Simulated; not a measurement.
# H3O3Si: rigid scan of one bond length

Aim: a rigid scan of one bond length, for H3O3Si, run from a script. SMILES: [O][SiH](O)O.

All numbers are computed with the Python package of the program. Level of theory: r2SCAN/def2-SVP.

## (1) Starting point

Bond lengths: O1–Si2 1.716 Å, Si2–O3 1.687 Å, Si2–O4 1.756 Å, Si2–H5 1.461 Å, O3–H6 0.990 Å, O4–H7 1.019 Å. Angles: O1–Si2–O3 107.5°, O1–Si2–O4 110.8°, O1–Si2–H5 111.7°, O3–Si2–O4 107.8°, O3–Si2–H5 109.6°, O4–Si2–H5 109.4°, Si2–O3–H6 106.2°, Si2–O4–H7 100.4°.

No structure file is read: the coordinates are typed or built in the script.

## (2) The code

h3o3si_scan.py

```python
'''Potential curve of H3O3Si along one bond.'''

import warnings

import dft as az
import matplotlib.pyplot as plt
import numpy as np


def main() -> None:
    warnings.simplefilter('ignore', az.DeckWarning)

    geometry_ang = [
        ('O', [-1.3264, -1.219, 0.1532]),
        ('Si', [-0.2657, 0.1292, 0.1754]),
        ('O', [0.8838, -0.1491, 1.3777]),
        ('O', [0.5843, 0.2799, -1.3542]),
        ('H', [-0.9793, 1.3722, 0.4582]),
        ('H', [1.3575, -0.9795, 1.1204]),
        ('H', [-0.1929, 0.4982, -1.9763]),
    ]
    molecule = az.Crystal.molecule()
    for symbol, xyz in geometry_ang:
        molecule = molecule.atom(symbol, xyz)

    symbols = [site.symbol for site in molecule.cartesian_sites]
    start = np.array([site.position_ang for site in molecule.cartesian_sites])
    axis = (start[2] - start[1]) / np.linalg.norm(start[2] - start[1])
    moving = [2, 5]
    lengths, energies = [1.484, 1.552, 1.619, 1.687, 1.754, 1.821, 1.889, 1.99], []
    for length in lengths:
        xyz = start.copy()
        xyz[moving] += (length - np.linalg.norm(start[2] - start[1])) * axis
        point = az.Crystal.molecule()
        for symbol, xyz in zip(symbols, xyz):
            point = point.atom(symbol, xyz.tolist())
        setup = point.calculation()
        setup = setup.basis(gaussian='def2-SVP')
        setup = setup.functional('r2SCAN')
        setup = setup.spin('collinear', total=1)
        report = setup.run().report
        energies.append(report['free_energy_ev'])
        print(f'r = {length:6.3f} A  E = {energies[-1]:.5f} eV  <S^2> = {abs(report["mean_field"]["state"]["spin_squared"]):.3f}')

    # quartic fit about the minimum
    fit = np.polynomial.Polynomial.fit(lengths, np.array(energies) - min(energies), 4).convert()
    roots = [r.real for r in fit.deriv().roots() if abs(r.imag) < 1e-9 and fit.deriv(2)(r.real) > 0]
    r_e = min(roots, key=lambda r: abs(r - lengths[int(np.argmin(energies))]))
    print(f'minimum of the fit at {r_e:.4f} A, force constant {fit.deriv(2)(r_e):.2f} eV/A^2')
    plt.figure(figsize=(4.5, 3))
    plt.plot(lengths, np.array(energies) - min(energies), 'o-')
    plt.xlabel('bond length (A)')
    plt.ylabel('E - E(min) (eV)')
    plt.tight_layout()
    plt.savefig('scan.png', dpi=100)


if __name__ == '__main__':
    main()
```

## (3) The run

Launch:

```bash
$ python h3o3si_scan.py
```

Log:

```text
r =  1.484 A  E = -14056.60105 eV  <S^2> = 0.754
r =  1.552 A  E = -14057.04731 eV  <S^2> = 0.754
r =  1.619 A  E = -14057.23370 eV  <S^2> = 0.754
r =  1.687 A  E = -14057.24125 eV  <S^2> = 0.754
r =  1.754 A  E = -14057.12383 eV  <S^2> = 0.754
r =  1.821 A  E = -14056.92195 eV  <S^2> = 0.755
r =  1.889 A  E = -14056.66050 eV  <S^2> = 0.755
r =  1.990 A  E = -14056.21376 eV  <S^2> = 0.757
minimum of the fit at 1.6553 A, force constant 33.08 eV/A^2
```

It took 3.5 min on 1 thread of Arm Neoverse V2, shared host; peak memory 0.3 GiB.

Lines on the test bed's own set-up are left out of the output.

## (4) What each run gave

From the records of these 8 runs:

```tsv
run	distance (Å)	energy from run 4 (eV)	<S²>	SCF cycles	CPU time (s)
1	1.48	0.6402	0.75	56	23
2	1.55	0.1939	0.75	56	23
3	1.62	0.0076	0.75	60	23
4	1.69	0.0000	0.75	60	24
5	1.75	0.1174	0.75	64	25
6	1.82	0.3193	0.75	83	31
7	1.89	0.5807	0.76	68	28
8	1.99	1.0275	0.76	72	35
```

## (5) Results

| quantity | value |
| --- | --- |
| bond length at the fit's minimum | 1.6553 Å |
| runs compared | 8 |
| range of energy | 1.027 eV |
| lowest point, distance (Å) | 1.69 |

In words: The curve has its lowest point inside the range, at 1.69. The ends stand 0.64 and 1.03 eV above it. What to keep in mind:
- The rest of the molecule is held rigid at a force-field or estimated start geometry, and the basis set is modest; single-reference methods fail as a bond breaks.
- The species is open-shell (spin multiplicity 2).
